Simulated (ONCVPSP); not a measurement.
# Nitrogen: generating and testing an ONCV potential

Do these settings give a usable potential? It is generated, then checked for transferability, scattering, ghosts and hardness.

Program: ONCVPSP 4.0.1.1 (patched build). Reference atom: PBE, scalar-relativistic, spherical and spin-unpolarised. All values are calculated.

**1. The design**

Typed settings, in words:

```
element                 : nitrogen (N, Z = 7)
type                    : optimised norm-conserving Vanderbilt (ONCV)
frozen core             : [He]
valence charge          : 5
reference configuration : 2s2 2p3
partial waves           : 2s: rc 0.85 bohr, ncon 3, nbas 6, qcut 8.3 1/bohr, local; 2p: rc 1.25 bohr, ncon 4, nbas 8, qcut 7.7 1/bohr, 1 projector; d scattering state at 0.16 Ha: rc 1.00 bohr, ncon 5, nbas 9, qcut 9.6 1/bohr, 2 projectors, debl 1.1 Ha
local potential         : the s channel
core correction         : Teter function, fcfact 3.75, rcfact 1.25
```

The nodes and maxima of the atom's own shells, from an earlier all-electron run, set the scale for the radii.

All-electron outer shells of the reference configuration (PBE, scalar-relativistic, ld1.x):

| shell | level (eV) | outermost node (bohr) | outermost maximum (bohr) |
| --- | --- | --- | --- |
| 1s | -384.72 | – | 0.15 |
| 2s | -18.58 | 0.32 | 1.02 |
| 2p | -7.09 | – | 0.98 |

**2. Generation**

Contents of N.dat:

```
# ATOM AND REFERENCE CONFIGURATION
# atsym  z   nc   nv     iexc    psfile
  N 7.00    1    2        4      upf
#
#   n    l    f
    1    0    2.00
    2    0    2.00
    2    1    3.00
#
# PSEUDOPOTENTIAL AND OPTIMIZATION
# lmax
    2
#
#   l,   rc,      ep,       ncon, nbas, qcut
    0    0.85    0.00    3    6    8.30
    1    1.25    0.00    4    8    7.70
    2    1.00    0.16    5    9    9.60
#
# LOCAL POTENTIAL
# lloc, lpopt,  rc(5),   dvloc0
    0    5    0.85    0.00
#
# VANDERBILT-KLEINMAN-BYLANDER PROJECTORs
# l, nproj, debl
    0    0    2.30
    1    1    4.00
    2    2    1.10
#
# MODEL CORE CHARGE
# icmod, fcfact, rcfact
    3    3.75    1.25
#
# LOG DERIVATIVE ANALYSIS
# epsh1, epsh2, depsh
   -2.00    5.00    0.02
#
# OUTPUT GRID
# rlmax, drl
    6.00    0.01
#
# TEST CONFIGURATIONS
# ncnf
    4
# nvcnf
#   n    l    f
    2
    2    0    2.00
    2    1    2.00
#
    2
    2    0    2.00
    2    1    1.00
#
    2
    2    0    2.00
    2    1    0.00
#
    2
    2    0    1.00
    2    1    4.00
#
```

Started as:

```bash
$ oncvpsp.x < N.dat > N.out
```

The output, N.out (without the consistency checks and plot data):

```text
ONCVPSP  (Optimized Norm-Conservinng Vanderbilt PSeudopotential)
scalar-relativistic version 4.0.1.1, modified

#   n    l    f        energy (Ha)
    1    0    2.00    -1.4138222E+01
    2    0    2.00    -6.8290674E-01
    2    1    3.00    -2.6054783E-01

Reference configufation results
  iterations    23
  all-electron total energy (Ha)   -5.44530351D+01

Begin loop to  construct optimized pseudo wave functions
and semi-local pseudopoentials for all angular momenta

Calculating optimized projector #   1

 for l=   0

    Fraction of norm inside rc  0.215433
    Optimizing pswf for qcut=   8.30 a_B^-1,  ecut=  34.42 Ha
    Residual kinetic energy error=  2.55D-04 Ha

    Energy error per electron        Cutoff
         Ha          eV             Ha
         0.01000     0.27211       19.88
         0.00100     0.02721       29.22
         0.00010     0.00272       52.29
         0.00001     0.00027      117.22

Calculating optimized projector #   1

 for l=   1

    Fraction of norm inside rc  0.471775
    Optimizing pswf for qcut=   7.70 a_B^-1,  ecut=  29.64 Ha
    Residual kinetic energy error=  5.13D-04 Ha

    Energy error per electron        Cutoff
         Ha          eV             Ha
         0.01000     0.27211       20.54
         0.00100     0.02721       27.46
         0.00010     0.00272       81.18
         0.00001     0.00027      132.44

   Wellstate for l =  2  n =  3
     eigenvalue =   0.1600
     asymptotic potential =   0.6600
     half-point radius = 12.8832

   Wellstate for l =  2  n =  4
     eigenvalue =   1.2600
     asymptotic potential =   1.7600
     half-point radius =  4.5810

Calculating optimized projector #   1

 for l=   2

    Fraction of norm inside rc  0.000183
    Optimizing pswf for qcut=   9.61 a_B^-1,  ecut=  46.15 Ha
    Residual kinetic energy error=  5.41D-08 Ha

    Energy error per electron        Cutoff
         Ha          eV             Ha
         0.01000     0.27211        0.47
         0.00100     0.02721        1.74
         0.00010     0.00272        6.01
         0.00001     0.00027       14.94

Calculating optimized projector #   2

 for l=   2

    Fraction of norm inside rc  0.016108
    Optimizing pswf for qcut=   9.61 a_B^-1,  ecut=  46.15 Ha
    Residual kinetic energy error=  6.64D-06 Ha

    Energy error per electron        Cutoff
         Ha          eV             Ha
         0.01000     0.27211        7.04
         0.00100     0.02721       16.41
         0.00010     0.00272       30.01
         0.00001     0.00027       43.81

Construct Vanderbilt / Kleinmman-Bylander projectors

B matrix Hermiticity error, ll=   2
   1   2    2.8758E-07

  Orthonormal projector coefficients -2.6607E+01 -4.3897E+00

Model core correction analysis
  based on d2Exc/dn_idn_j

d2excae - all-electron derivatives

   -5.195951D-02   -4.408260D-02
   -4.408555D-02   -4.150166D-02

d2excps - pseudofunction derivatives with no core correction

   -5.089269D-02   -4.606891D-02
   -4.607030D-02   -4.395994D-02

rms 2nd derivative error    1.940739E-03

rmatch, rhocmatch    0.4580    5.6487

Teter function model core charge with specified parameters

d2excps - pseudofunction derivatives with core correction

   -5.108596D-02   -4.609432D-02
   -4.609612D-02   -4.397007D-02

rms 2nd derivative error    1.932972E-03

Pseudoatom total energy   -9.641764

Diagnostic tests using Vanderbilt-Kleinman-Bylander pseudopotentials
  1 or more projectors used as specified by nproj input data

   l    rcore       rmatch      e in        delta e   norm test  slope test

   0   0.8532584   0.8791652  -0.6829067  -0.0000029   1.0000055   0.9999571

   1   1.2512710   1.2892623  -0.2605478  -0.0000033   0.9999994   1.0000155

   2   1.0028271   1.0332751   0.1600000   0.0000286   1.0000620   1.0000620
   2   1.0028271   1.0332751   1.2600000   0.0000515   1.0000786   1.0000786

 Testing for bound ghosts
   n   l    E NL Schr. Eq   E Basis Diag.   E Cutoff

   2   1       -0.260551       -0.238168    141.33

 Testing for highly-localized positive-energy ghosts
       l    <radius>/rc     E Basis Diag.   E Cutoff

Test configuration 0

   n   l     f        eae           eps        diff
   1   0  2.0000  -14.13822183
   2   0  2.0000   -0.68290674   -0.68290966   -2.92D-06
   2   1  3.0000   -0.26054783   -0.26055114   -3.32D-06

    Total energies and differences
      AE_ref= -5.44530351D+01  AE_tst= -5.44530351D+01  dif=  0.00D+00
      PS_ref= -9.64176414D+00  PS_tst= -9.64176414D+00  dif=  6.22D-14
      PSP excitation error= -6.22D-14

Test configuration 1

   n   l     f        eae           eps        diff
   1   0  2.0000  -14.76144207
   2   0  2.0000   -1.19296401   -1.19307094   -1.07D-04
   2   1  2.0000   -0.76027961   -0.75922813    1.05D-03

    Total energies and differences
      AE_ref= -5.44530351D+01  AE_tst= -5.39535657D+01  dif=  4.99D-01
      PS_ref= -9.64176414D+00  PS_tst= -9.14259343D+00  dif=  4.99D-01
      PSP excitation error=  2.99D-04

Test configuration 2

   n   l     f        eae           eps        diff
   1   0  2.0000  -15.57681778
   2   0  2.0000   -1.80659260   -1.80432592    2.27D-03
   2   1  1.0000   -1.37852229   -1.37119590    7.33D-03

    Total energies and differences
      AE_ref= -5.44530351D+01  AE_tst= -5.28932188D+01  dif=  1.56D+00
      PS_ref= -9.64176414D+00  PS_tst= -8.08569168D+00  dif=  1.56D+00
      PSP excitation error=  3.74D-03

Test configuration 3

   n   l     f        eae           eps        diff
   1   0  2.0000  -16.56788995
   2   0  2.0000   -2.50354763   -2.49045853    1.31D-02

    Total energies and differences
      AE_ref= -5.44530351D+01  AE_tst= -5.11629894D+01  dif=  3.29D+00
      PS_ref= -9.64176414D+00  PS_tst= -6.37139175D+00  dif=  3.27D+00
      PSP excitation error=  1.97D-02

Test configuration 4

   n   l     f        eae           eps        diff
   1   0  2.0000  -14.16868230
   2   0  1.0000   -0.69934346   -0.69913967    2.04D-04
   2   1  4.0000   -0.27594888   -0.27631073   -3.62D-04

    Total energies and differences
      AE_ref= -5.44530351D+01  AE_tst= -5.40301448D+01  dif=  4.23D-01
      PS_ref= -9.64176414D+00  PS_tst= -9.21915038D+00  dif=  4.23D-01
      PSP excitation error=  2.77D-04
```

Wall time 2 s (1 thread of Intel Xeon 6975P-C, shared host).

All-electron and pseudo partial waves u(r) = r·R(r), from the program's wave files:

```csv
r (bohr),2p AE,2p PS
0.062,0.0318,0.0132
0.125,0.1050,0.0528
0.188,0.1955,0.1157
0.250,0.2882,0.1958
0.312,0.3770,0.2876
0.375,0.4593,0.3855
0.438,0.5317,0.4811
0.500,0.5927,0.5674
0.562,0.6442,0.6424
0.625,0.6871,0.7047
0.688,0.7209,0.7517
0.750,0.7459,0.7826
0.812,0.7635,0.7993
0.875,0.7748,0.8039
0.938,0.7801,0.7997
1.000,0.7805,0.7911
1.062,0.7768,0.7809
1.125,0.7694,0.7704
1.188,0.7591,0.7591
1.250,0.7466,0.7466
1.312,0.7321,0.7321
1.375,0.7159,0.7159
1.438,0.6985,0.6985
1.500,0.6805,0.6805
1.562,0.6618,0.6618
1.625,0.6424,0.6424
```

Densities times 4π (e/bohr³); a dash where the program caps the true core:

```csv
r (bohr),pseudo valence,true core,model core
0.062,0.8566,–,20.41
0.188,2.072,–,15.01
0.312,3.874,–,8.045
0.438,5.412,7.294,2.938
0.562,6.087,1.528,0.6855
0.688,5.888,0.321,0.07573
0.812,5.055,0.07038,0.001297
0.938,3.976,0.01531,0.0004329
1.062,3.036,0.003463,0.0001011
1.188,2.292,0.0007733,8.945e-06
1.312,1.723,0.000178,1.321e-05
1.438,1.279,4.065e-05,6.245e-08
1.562,0.9496,9.571e-06,2.046e-06
```

**3. Transferability, from the output's test configurations**

The tests as a table, with energies relative to 2s2 2p3.

```csv
valence configuration,charge,ΔE all-electron (eV),error AE − PS (meV)
2s2 2p2,+1,13.591,+8.1
2s2 2p1,+2,42.445,+102
2s2 2p0,+3,89.527,+536
2s1 2p4,0,11.507,+7.5
```

**4. Scattering by logarithmic derivatives**

Taken from the files of the generation run. The phase is arctan(r·R′/R) of the radial function R, unwrapped, with energies in Ha. A pole is an energy at which the radial function vanishes at the test radius. The pseudo phase is shifted by a multiple of π to meet the all-electron one at the reference energy. Levels narrower than the energy grid can be missing from the poles. The last column is the largest difference on the grid between −0.5 and +0.5 Ha.

| channel | radius (bohr) | reference (Ha) | poles AE | poles PS | window around the reference with phases within 0.05 rad (Ha) | largest difference near zero (rad) |
| --- | --- | --- | --- | --- | --- | --- |
| s | 0.86 | -0.68 | none | none | the whole range | 0.002 |
| p | 1.27 | -0.26 | 1.52 | 1.58 | below 3.1 | 0.002 |
| d | 1.01 | 0.16 | none | none | the whole range | 0.000 |

Phases (rad) along the scan:

```csv
E (Ha),s AE,s PS,p AE,p PS
-1.98,0.010,0.006,0.713,0.718
-1.62,-0.146,-0.148,0.496,0.502
-1.26,-0.303,-0.304,0.165,0.170
-0.90,-0.452,-0.453,-0.275,-0.271
-0.54,-0.590,-0.590,-0.698,-0.697
-0.18,-0.713,-0.713,-1.004,-1.004
0.18,-0.820,-0.821,-1.206,-1.205
0.54,-0.912,-0.914,-1.343,-1.340
0.90,-0.991,-0.995,-1.443,-1.438
1.26,-1.060,-1.065,-1.521,-1.514
1.62,-1.119,-1.125,-1.588,-1.577
1.98,-1.170,-1.177,-1.648,-1.632
2.34,-1.215,-1.224,-1.707,-1.684
2.70,-1.254,-1.264,-1.768,-1.736
3.06,-1.289,-1.301,-1.838,-1.790
3.42,-1.320,-1.333,-1.923,-1.852
3.78,-1.349,-1.363,-2.035,-1.924
4.14,-1.374,-1.389,-2.195,-2.015
4.50,-1.397,-1.414,-2.439,-2.137
4.86,-1.419,-1.437,-2.815,-2.308
```

**5. Convergence and ghost test**

From the same output: the cutoffs (Ha) at which the residual kinetic energy of the hardest occupied pseudo-wave falls to 1 and 0.1 mHa per electron are 29 Ha and 81 Ha.

The program's own ghost test: no bound ghost flagged; no localised positive-energy state flagged.

Cutoff (Ha) at which the first wave of each channel reaches a given error (Ha per electron):

```csv
error,s,p,d
1.0e-02,19.9,20.5,0.5
3.2e-03,24.9,24.1,0.9
1.0e-03,29.2,27.5,1.7
3.2e-04,33.6,34.4,3.4
1.0e-04,52.3,81.2,6.0
3.2e-05,98.2,121.4,9.8
1.0e-05,117.2,132.4,14.9
```

**6. Results**

| quantity | value |
| --- | --- |
| cutoffs for 1 and 0.1 mHa per electron, occupied waves | 29 Ha and 81 Ha |
| bound ghosts | none found |
| GHOST(+) flags | none at low energy |
| largest test error (AE − PS) | +536 meV, for 2s2 2p0 |
| largest phase difference near zero energy, channels read | 0.002 rad |
| rms error of d²Exc/dn², without and with the model core | 1.94 and 1.93 mHa |

**Reading.** By total energies transferability is poor: the largest error is 536 meV on 89.5 eV, for 2s2 2p0. That test lies far up in energy; among those under 40 eV, nearer to bonding, the largest error is 8.1 meV. By its cutoff, 29 Ha for the looser tolerance, it is of middling hardness. The tighter tolerance needs 81 Ha, and converged work needs a cutoff nearer that. It is free of bound ghosts as far as tested. Near zero energy the phases of the channels with partial waves agree within 0.002 rad. All of this concerns the isolated atom, not yet a solid.
